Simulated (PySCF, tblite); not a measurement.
# C2H10GeSi2: geometry, infrared bands and NMR shifts

Aim: predict the infrared bands and NMR shifts of C2H10GeSi2 (`C=C[Si@@H]([SiH3])[GeH3]`).

The runs use tblite 0.8.0 and PySCF 2.14.0, with density-fitted response routines of our own; the level of theory stands in each step. All values are computed, except where a source is named. Atoms are numbered from 0 throughout.

## (1) The molecule as given

15 atoms, charge 0, multiplicity 1; geometry from: force field or distance geometry start.

Bonds of the start (Å): C0–C1 1.34, C1–Si2 1.85, Si2–Si3 2.24, Si2–Ge4 2.31, C0–H5 1.08, C0–H6 1.09, C1–H7 1.07, Si2–H8 1.47, Si3–H9 1.46, Si3–H10 1.48, Si3–H11 1.46, Ge4–H12 1.55, Ge4–H13 1.54, Ge4–H14 1.54.

## (2) Optimising the geometry with GFN2-xTB

Job settings and geometry (Å):

```
{"job": {"kind": "relax", "xc": "GFN2-xTB", "basis": "xTB"}, "charge": 0, "multiplicity": 1}
C     -1.587800    -1.422900     0.682800
C     -1.161600    -1.152900    -0.557200
Si     0.187400     0.081400    -0.839300
Si    -0.485400     2.097100    -0.125000
Ge     2.087000    -0.545400     0.306800
H     -1.186800    -0.910100     1.545100
H     -2.380000    -2.151400     0.830200
H     -1.577600    -1.675400    -1.392600
H      0.474600     0.155500    -2.280600
H      0.580800     3.069500    -0.346500
H     -0.776500     2.008100     1.321400
H     -1.701700     2.491500    -0.839600
H      3.196200     0.507800     0.064300
H      1.774500    -0.621500     1.811800
H      2.552500    -1.923600    -0.203600
```

Launch:

```sh
OMP_NUM_THREADS=1 python probes_run.py task.json out
```

This one command runs all jobs of the session in turn.

Output:

```text
step      E/eV     max force
  0    -399.73646    1.194
  1    -399.78583    0.921
  2    -399.83480    0.539
  3    -399.88442    0.508
  4    -399.91902    0.495
  5    -399.94906    0.450
  6    -399.97138    0.358
  7    -399.98617    0.308
  8    -399.99878    0.319
  9    -400.00643    0.285
 10    -400.01064    0.242
 11    -400.01487    0.260
 12    -400.01920    0.200
 13    -400.02260    0.125
 14    -400.02472    0.128
 15    -400.02589    0.093
 16    -400.02659    0.074
 17    -400.02713    0.066
 18    -400.02761    0.062
 19    -400.02805    0.057
 20    -400.02843    0.050
 21    -400.02873    0.051
 22    -400.02897    0.043
 23    -400.02919    0.046
 24    -400.02941    0.045
 25    -400.02963    0.040
 26    -400.02987    0.051
 27    -400.03012    0.057
 28    -400.03037    0.046
 29    -400.03062    0.044
 30    -400.03087    0.047
 31    -400.03118    0.079
 32    -400.03156    0.093
 33    -400.03197    0.074
 34    -400.03226    0.047
 35    -400.03244    0.037
 36    -400.03258    0.045
 37    -400.03279    0.056
 38    -400.03311    0.062
 39    -400.03348    0.060
 40    -400.03377    0.038
 41    -400.03395    0.029
 42    -400.03409    0.035
 43    -400.03421    0.038
 44    -400.03432    0.029
 45    -400.03441    0.029
 46    -400.03449    0.028
 47    -400.03457    0.038
 48    -400.03468    0.043
 49    -400.03477    0.036
 50    -400.03484    0.024
 51    -400.03488    0.020
 52    -400.03494    0.025
 53    -400.03503    0.031
 54    -400.03513    0.031
 55    -400.03520    0.019
 56    -400.03524    0.015
 57    -400.03528    0.015
 58    -400.03532    0.019
 59    -400.03538    0.019
 60    -400.03544    0.024
 61    -400.03551    0.027
 62    -400.03562    0.032
 63    -400.03583    0.049
 64    -400.03619    0.059
 65    -400.03665    0.059
 66    -400.03713    0.052
 67    -400.03752    0.050
 68    -400.03797    0.073
 69    -400.03837    0.119
 70    -400.04022    0.120
 71    -400.03822    0.311
 72    -400.04260    0.121
 73    -400.04383    0.085
 74    -400.04020    0.350
 75    -400.04519    0.071
 76    -400.04591    0.069
 77    -400.04495    0.307
 78    -400.04766    0.075
 79    -400.04838    0.075
 80    -400.05074    0.152
 81    -400.05171    0.178
 82    -400.05230    0.042
 83    -400.05268    0.032
 84    -400.05317    0.057
 85    -400.05345    0.095
 86    -400.05386    0.088
 87    -400.05460    0.091
 88    -400.05557    0.087
 89    -400.05664    0.055
 90    -400.05704    0.163
 91    -400.05823    0.093
 92    -400.05885    0.092
 93    -400.05939    0.138
 94    -400.06008    0.064
 95    -400.06074    0.054
 96    -400.06118    0.042
 97    -400.06136    0.036
 98    -400.06157    0.039
 99    -400.06196    0.062
100    -400.06245    0.081
101    -400.06325    0.056
102    -400.06378    0.089
103    -400.06411    0.037
104    -400.06431    0.031
105    -400.06461    0.042
106    -400.06481    0.052
107    -400.06495    0.059
108    -400.06507    0.034
109    -400.06521    0.039
110    -400.06539    0.029
111    -400.06558    0.022
112    -400.06568    0.024
113    -400.06573    0.028
114    -400.06581    0.029
115    -400.06595    0.028
116    -400.06619    0.040
117    -400.06652    0.049
118    -400.06681    0.049
119    -400.06698    0.041
120    -400.06706    0.034
121    -400.06713    0.025
122    -400.06722    0.022
123    -400.06731    0.025
124    -400.06742    0.038
125    -400.06753    0.042
126    -400.06765    0.030
127    -400.06773    0.021
128    -400.06778    0.017
129    -400.06784    0.016
130    -400.06794    0.019
131    -400.06808    0.025
132    -400.06821    0.024
133    -400.06827    0.016
134    -400.06829    0.010
135    -400.06831    0.008
```

The steps of the relaxation: (not every step is listed)

```
step  energy from step 0 (eV)  largest force (eV/Å)
   0                   0.0000                1.1940
   1                  -0.0494                0.9206
   2                  -0.0983                0.5392
   3                  -0.1480                0.5081
   4                  -0.1826                0.4946
   5                  -0.2126                0.4495
   6                  -0.2349                0.3575
   7                  -0.2497                0.3076
   8                  -0.2623                0.3188
  20                  -0.2920                0.0505
  32                  -0.2951                0.0934
  44                  -0.2979                0.0293
  56                  -0.2988                0.0154
  68                  -0.3015                0.0729
  80                  -0.3143                0.1521
  92                  -0.3224                0.0921
 104                  -0.3278                0.0311
 116                  -0.3297                0.0404
 128                  -0.3313                0.0170
 130                  -0.3315                0.0188
 131                  -0.3316                0.0248
 132                  -0.3317                0.0243
 133                  -0.3318                0.0161
 134                  -0.3318                0.0105
 135                  -0.3318                0.0081
```

Distances of close pairs at the start and the end, largest changes first:

```csv
bond,before (Å),after (Å),change (Å)
Si2–Si3,2.242,2.325,+0.083
Si2–Ge4,2.305,2.352,+0.047
Ge4–H12,1.549,1.503,-0.046
Ge4–H14,1.542,1.503,-0.038
C1–Si2,1.850,1.887,+0.037
Ge4–H13,1.539,1.504,-0.035
C0–C1,1.339,1.323,-0.016
C1–H7,1.070,1.084,+0.014
```

The next job starts from the end point, and lists it.

## (3) Harmonic vibrations with GFN2-xTB

Job settings and geometry (Å):

```
{"job": {"kind": "ir", "xc": "GFN2-xTB", "basis": "xTB"}, "charge": 0, "multiplicity": 1}
C     -1.335360    -1.929391     0.531188
C     -1.351701    -0.997388    -0.407449
Si     0.086019     0.169652    -0.771418
Si    -0.497406     2.369322    -0.295426
Ge     1.968521    -0.547637     0.442352
H     -0.460119    -2.092144     1.146005
H     -2.176516    -2.574448     0.736719
H     -2.252495    -0.871508    -0.997013
H      0.396217    -0.012690    -2.204041
H      0.599593     3.289830    -0.606277
H     -0.829547     2.556709     1.120048
H     -1.659726     2.813731    -1.067948
H      3.183379     0.317746     0.256858
H      1.823615    -0.560049     1.939627
H      2.501112    -1.923745     0.154862
```

Output:

```text
mode    cm-1     km/mol
  1      29.7      0.05
  2      47.7      0.28
  3      73.7      0.23
  4      81.2      1.69
  5     113.2      2.75
  6     134.0      5.20
  7     311.0      6.63
  8     323.6     28.15
  9     349.6     26.32
 10     365.0     17.88
 11     424.6     33.04
 12     434.1     19.17
 13     462.8      2.90
 14     492.2      2.56
 15     601.2    474.37
 16     633.3    131.88
 17     712.9    125.32
 18     775.9    616.81
 19     808.2    100.69
 20     810.8    123.10
 21     827.4    517.08
 22     896.7    119.70
 23     903.6    103.41
 24     915.9     45.80
 25     996.2      4.51
 26    1016.8     11.93
 27    1262.8      1.45
 28    1413.0      3.33
 29    1661.6      4.09
 30    1905.3    258.99
 31    1995.5    490.92
 32    2003.1    485.17
 33    2117.2    325.77
 34    2229.9    308.06
 35    2233.4    301.95
 36    2239.9    313.13
 37    3020.5     32.76
 38    3044.7     32.31
 39    3077.9     61.36
```

Hardware: 1 thread of Arm Neoverse N1, shared host.

The strongest bands and the atoms that carry them (share of the mass-weighted mode):

| cm⁻¹ | km/mol | atoms |
| --- | --- | --- |
| 601 | 474.4 | H8 74 %, Si2 11 % |
| 776 | 616.8 | H10 30 %, H9 28 %, H11 26 % |
| 827 | 517.1 | H14 31 %, H13 29 %, H12 28 % |
| 1996 | 490.9 | H13 56 %, H14 40 % |
| 2003 | 485.2 | H12 69 %, H14 24 % |
| 2117 | 325.8 | H8 96 % |
| 2230 | 308.1 | H10 96 % |
| 2240 | 313.1 | H11 97 % |

## (4) NMR shieldings: PBE0/pcSseg-1

Same as in step 3 but for these lines:

```diff
@@ -1,2 +1,2 @@
-{"job": {"kind": "ir", "xc": "GFN2-xTB", "basis": "xTB"}, "charge": 0, "multiplicity": 1}
+{"job": {"kind": "nmr", "xc": "PBE0", "basis": "pcSseg-1"}, "charge": 0, "multiplicity": 1}
 C     -1.335360    -1.929391     0.531188
```

Level: GIAO PBE0/pcSseg-1 NMR shielding, non-relativistic, gas phase.

Output:

```text
coarse grid: 55320 points
cycle   1  E = -2737.2635178939  dE = -5.590e-01  |g| = 8.632e-01  |ddm| = 3.510e+00
cycle   2  E = -2737.2481152011  dE =  1.540e-02  |g| = 8.389e-01  |ddm| = 8.448e-01
cycle   3  E = -2737.3180556090  dE = -6.994e-02  |g| = 8.416e-02  |ddm| = 5.694e-01
cycle   4  E = -2737.3190307958  dE = -9.752e-04  |g| = 3.430e-02  |ddm| = 1.014e-01
cycle   5  E = -2737.3193455053  dE = -3.147e-04  |g| = 7.903e-03  |ddm| = 3.487e-02
cycle   6  E = -2737.3193620881  dE = -1.658e-05  |g| = 1.349e-03  |ddm| = 8.978e-03
cycle   7  E = -2737.3193626664  dE = -5.783e-07  |g| = 3.852e-04  |ddm| = 2.012e-03
final grid: 113032 points
cycle   8  E = -2737.3193640835  dE = -3.616e-08  |g| = 4.739e-04  |ddm| = 1.752e-03
cycle   9  E = -2737.3193640675  dE =  1.595e-08  |g| = 5.882e-04  |ddm| = 8.389e-04
cycle  10  E = -2737.3193641226  dE = -5.505e-08  |g| = 2.658e-05  |ddm| = 4.518e-04
cycle  11  E = -2737.3193641227  dE = -1.505e-10  |g| = 1.404e-05  |ddm| = 3.458e-05
converged SCF energy = -2737.3193641227

GIAO shielding tensors (ppm)
atom      isotropic    diamagn.    paramagn.     s11        s22        s33       span
  0 C       41.934     254.901    -212.967    -80.843     48.464    158.180    239.023
  1 C       48.235     261.498    -213.263    -67.217     33.644    178.279    245.496
  2 Si     421.780     881.651    -459.872    367.439    425.007    472.893    105.454
  3 Si     462.193     880.056    -417.863    449.925    458.078    478.576     28.651
  4 Ge    1715.038    2758.634   -1043.596   1670.850   1720.356   1753.906     83.056
  5 H       25.529      32.948      -7.419     22.283     23.505     30.799      8.516
  6 H       25.280      28.765      -3.485     22.619     24.262     28.960      6.342
  7 H       25.135      30.744      -5.609     23.679     23.901     27.825      4.146
  8 H       27.146      29.140      -1.994     23.944     24.943     32.550      8.606
  9 H       28.233      28.962      -0.729     24.488     26.340     33.871      9.384
 10 H       28.256      29.345      -1.089     24.807     26.618     33.344      8.537
 11 H       28.078      28.899      -0.821     24.444     25.652     34.138      9.693
 12 H       28.631      29.916      -1.285     21.892     23.182     40.818     18.926
 13 H       28.457      30.747      -2.290     22.244     22.880     40.247     18.003
 14 H       28.402      30.050      -1.648     21.857     22.465     40.886     19.029
```

It took 44 s on 1 thread of Arm Neoverse N1, shared host; peak memory 0.76 GiB.

The references, computed at this level on geometries of the same kind, shield at (ppm): 1H TMS 31.72, 13C TMS 186.9, 29Si TMS 349.2, 73Ge GeMe4 1331. Their shielding less the atom's gives the shift. The references are single molecules in the gas phase. Atoms listed in one row are averaged.

```csv
atoms,environment,σ (ppm),δ (ppm)
C0,terminal =CH2 carbon,41.9,145.0
C1,alkene CH,48.2,138.7
H7,hydrogen on an alkene CH,25.14,6.58
H6,hydrogen on a terminal =CH2 carbon,25.28,6.44
H5,hydrogen on a terminal =CH2 carbon,25.53,6.19
H8,"hydrogen on a silicon bonded to C, Ge, Si",27.15,4.57
"H9, H10, H11",hydrogen on a silicon bonded to Si,28.19,3.53
"H12, H13, H14",hydrogen on a germanium bonded to Si,28.50,3.22
Si2,"silicon bonded to C, Ge, Si, H",421.8,-72.6
Si3,"silicon bonded to Si, 3 H",462.2,-113.0
Ge4,"germanium bonded to Si, 3 H",1715,-384
```

Charges from the same density, by scheme (e):

```csv
atoms,Mulliken,IAO,Hirshfeld,ESP fit
C0,-0.16,-0.27,-0.08,-0.34
C1,-0.48,-0.40,-0.14,-0.24
Si2,0.38,0.35,0.19,0.19
Si3,0.24,0.29,0.21,0.19
Ge4,-0.22,0.16,0.19,0.09
```

Mayer bond orders: C0–C1 1.99, C1–Si2 0.88, Si2–Si3 0.90, Si2–Ge4 0.89.

## (5) Summary of results

```
                                                              quantity                                   value
                             strongest single infrared mode (GFN2-xTB)                    776 cm⁻¹, 617 km/mol
                                          zero-point energy (GFN2-xTB)                           59.7 kcal/mol
                                13C shifts against TMS (PBE0/pcSseg-1)                        145.0, 138.7 ppm
1H shifts against TMS (PBE0/pcSseg-1, means over atoms taken as alike)  6.58, 6.44, 6.19, 4.57, 3.53, 3.22 ppm
                               29Si shifts against TMS (PBE0/pcSseg-1)                       -72.6, -113.0 ppm
                             73Ge shifts against GeMe4 (PBE0/pcSseg-1)                                -384 ppm
```

Over 135 steps the energy fell by 0.332 eV; of the close pairs, Si2–Si3 changed most, 2.242 to 2.325 Å. No mode is imaginary among the 39: a minimum at this level. The strongest single mode, at 776 cm⁻¹, has its largest shares on H10, H9 and H11 (the list is cut at 3 atoms). GFN2-xTB is a fitted tight-binding method: band positions and strengths are rough. Its intensities can rank the bands wrongly. The most deshielded carbon is C0 (terminal =CH2 carbon), at 145.0 ppm: as expected for a trigonal carbon in a double bond. H7 (hydrogen on an alkene CH) lies farthest downfield among hydrogen, at 6.58 ppm; a vinylic proton, deshielded by the sp2 carbon and the C=C anisotropy. Spin-orbit coupling is left out, which matters for shieldings and couplings at and beside the heavy atoms.
